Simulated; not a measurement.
# K2RbScF6: the cost of one run

Program: an electronic-structure code. Level of theory: DFT PBE, scalar-relativistic, plane waves, PAW. These are calculated values, not measurements.

### 1 The structure to begin with

Symmetry: Fm-3m, No. 225, cubic system. Conventional cell: a = 9.338 Å, b = 9.338 Å, c = 9.338 Å, α = 90.00°, β = 90.00°, γ = 90.00°. K (site symmetry -43m) is surrounded by 12 F at 3.32 Å. Rb (site symmetry m-3m) is surrounded by 6 F at 2.64 Å. Sc (site symmetry m-3m) has 6 F at 2.03 Å as nearest neighbours. F (site symmetry 4mm) has 1 Sc at 2.03 Å and 1 Rb at 2.64 Å as nearest neighbours.

Coordinates:

```xyz
10
Lattice="0.0000 4.6690 4.6690 4.6690 0.0000 4.6690 4.6690 4.6690 0.0000" Properties=species:S:1:pos:R:3 pbc="T T T"
K     7.0035    7.0035    7.0035
K     2.3345    2.3345    2.3345
Rb    4.6690    4.6690    4.6690
Sc    0.0000    0.0000    0.0000
F     2.0310    4.6690    4.6690
F     4.6690    4.6690    2.0310
F     7.3070    4.6690    4.6690
F     4.6690    2.0310    4.6690
F     4.6690    7.3070    4.6690
F     4.6690    4.6690    7.3070
```

The structure comes from the Materials Project (structure only).

(A quick probe on a coarse mesh, which set the mesh and smearing, is not shown.)

### 3 The relaxation

File input.yaml:

```yaml
crystal:
  lattice:
    - [0.0, 4.669022, 4.669022]
    - [4.669022, 0.0, 4.669022]
    - [4.669022, 4.669022, 0.0]
  atoms:
    - { symbol: K, position: [0.75, 0.75, 0.75] }
    - { symbol: K, position: [0.25, 0.25, 0.25] }
    - { symbol: Rb, position: [0.5, 0.5, 0.5] }
    - { symbol: Sc, position: [0.0, 0.0, 0.0] }
    - { symbol: F, position: [0.782503, 0.217497, 0.217497] }
    - { symbol: F, position: [0.217497, 0.217497, 0.782503] }
    - { symbol: F, position: [0.217497, 0.782503, 0.782503] }
    - { symbol: F, position: [0.217497, 0.782503, 0.217497] }
    - { symbol: F, position: [0.782503, 0.217497, 0.782503] }
    - { symbol: F, position: [0.782503, 0.782503, 0.217497] }
basis:
  ecutwfc: 420
kpoints:
  mp_grid: { grid: [4, 4, 4] }
hamiltonian:
  xc: pbe
scf:
  occupations: { method: gaussian, width: 0.02 }
output:
  forces: true
  stress: true
  eigenvalues: true
  write_density: true
  write_potential: true
  elf: true
  volumetric_format: npy
relax:
  adjacent_minimum: "off"
  f_tol: 0.005
  max_steps: 80
  cell: { stress_tol: 0.05 }
```

Started as:

```console
> dft run input.yaml --threads 2 --pin off --max-ram 5120MiB --backend cpu --events-out ev --progress --plain --runs-dir out
```

What time and memory should one allow on 2 threads of Arm Neoverse V2, shared host?

About 9.8 s, with a peak of 0.53 GiB.
